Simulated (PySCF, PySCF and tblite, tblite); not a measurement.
# C₂H₈BGe−: a path driven as pyramidal inversion, and NMR exchange

One table from this session's results is given with a row withheld; the runs are named, their logs left out.

Computed with tblite 0.8.0 (tight binding) and PySCF 2.14.0 (DFT, with response routines of our own); each step states its level. Atoms count from 0 throughout.

## The molecule as given

12 atoms, charge -1, multiplicity 1; geometry from: force field or distance geometry start.

Bonds of the start (Å): B1–C2 1.58, B1–Ge3 2.03, C0–B1 1.59, C0–H4 1.10, C0–H5 1.11, C0–H6 1.12, C2–H7 1.11, C2–H8 1.11, C2–H9 1.12, Ge3–H10 1.54, Ge3–H11 1.56.

The first run:

What the job is given:

```
{"job": {"xc": "GFN2-xTB", "basis": "xTB", "kind": "relax"}, "charge": -1, "multiplicity": 1}
C     -0.783000    -1.426100    -0.025300
B      0.007500    -0.051400    -0.125600
C     -0.739000     1.320900     0.088800
Ge     2.000200    -0.067000    -0.491000
H     -0.107700    -2.282500    -0.179700
H     -1.260900    -1.513600     0.976600
H     -1.584500    -1.435100    -0.803300
H     -1.204300     1.353100     1.098000
H     -0.032100     2.167600    -0.008400
H     -1.544500     1.424800    -0.680400
H      2.533800     1.377800    -0.517000
H      2.715800    -0.869200     0.641300
```

Launch:

```
> OMP_NUM_THREADS=1 python ens_run.py task.json out
```

The driver reads the study from task.json and runs its stages one after another.

Steps of the session up to this table: GFN2-xTB relaxation, start minimum; Relaxed scan, inversion; Nudged elastic band, leg 1; Saddle search, leg 1; DFT refinement, start: B3LYP-D3(BJ)/def2-SVP; Shieldings, start: CAM-B3LYP/pcSseg-1; Shieldings, saddle of leg 1: CAM-B3LYP/pcSseg-1; The path in numbers; Shieldings, start: CAM-B3LYP/pcSseg-1 in methanol; Single-point energy, saddle of leg 1: CAM-B3LYP/pcSseg-1 in methanol; Second level: CAM-B3LYP/pcSseg-1 + D3(BJ), IEF-PCM methanol; Shieldings, start: PBE0/cc-pVDZ; Single-point energy, saddle of leg 1: PBE0/cc-pVDZ; Second level: PBE0/cc-pVDZ + D3(BJ).

One of the session's tables, all rows but one given; the rest of the session is left out.

It belongs to the step «Second level: PBE0/cc-pVDZ + D3(BJ)». Barriers by level (kcal/mol; entropies in cal/(mol K)). Zero-point and thermal terms come from xTB in every row. ΔG‡ leaves symmetry out; the rate counts equivalent paths (a factor of 0.5); effective ΔG‡, where given, is the barrier that would give that rate by Eyring's equation alone:

| level | ΔE‡ | with zero-point | ΔH‡ | ΔG‡ (298 K) | k at 298 K (1/s) |
| --- | --- | --- | --- | --- | --- |
| GFN2-xTB | 14.81 | 15.85 | 15.26 | 16.52 | 2.4 |
| B3LYP-D3(BJ)/def2-SVP | ? | ? | ? | ? | ? |
| CAM-B3LYP/pcSseg-1 + D3(BJ) | 2.62 | 3.66 | 3.07 | 4.33 | 2.1e+09 |
| PBE0/cc-pVDZ + D3(BJ) | 1.86 | 2.90 | 2.31 | 3.57 | 7.5e+09 |

Q: Estimate the row for B3LYP-D3(BJ)/def2-SVP from the others.

As computed: ΔE‡: 2.88; with zero-point: 3.92; ΔH‡: 3.34; ΔG‡ (298 K): 4.60; k at 298 K (1/s): 1.3e+09. In the column «ΔE‡» it lies between CAM-B3LYP/pcSseg-1 + D3(BJ) (2.62) and GFN2-xTB (14.81).

Limits of these values: The anion's highest level is positive in at least one run, so there the basis alone may hold the extra electron.

Run times (inputs of 12 atoms), wall time, on one thread of Arm Neoverse V1: PBE0/cc-pVDZ NMR shielding in PySCF, 7.4 s; CAM-B3LYP/pcSseg-1 NMR shielding in PySCF (3 runs), 13 to 14 s each. Each time covers all that its run computed. The hosts were shared with other jobs, which can slow a run.
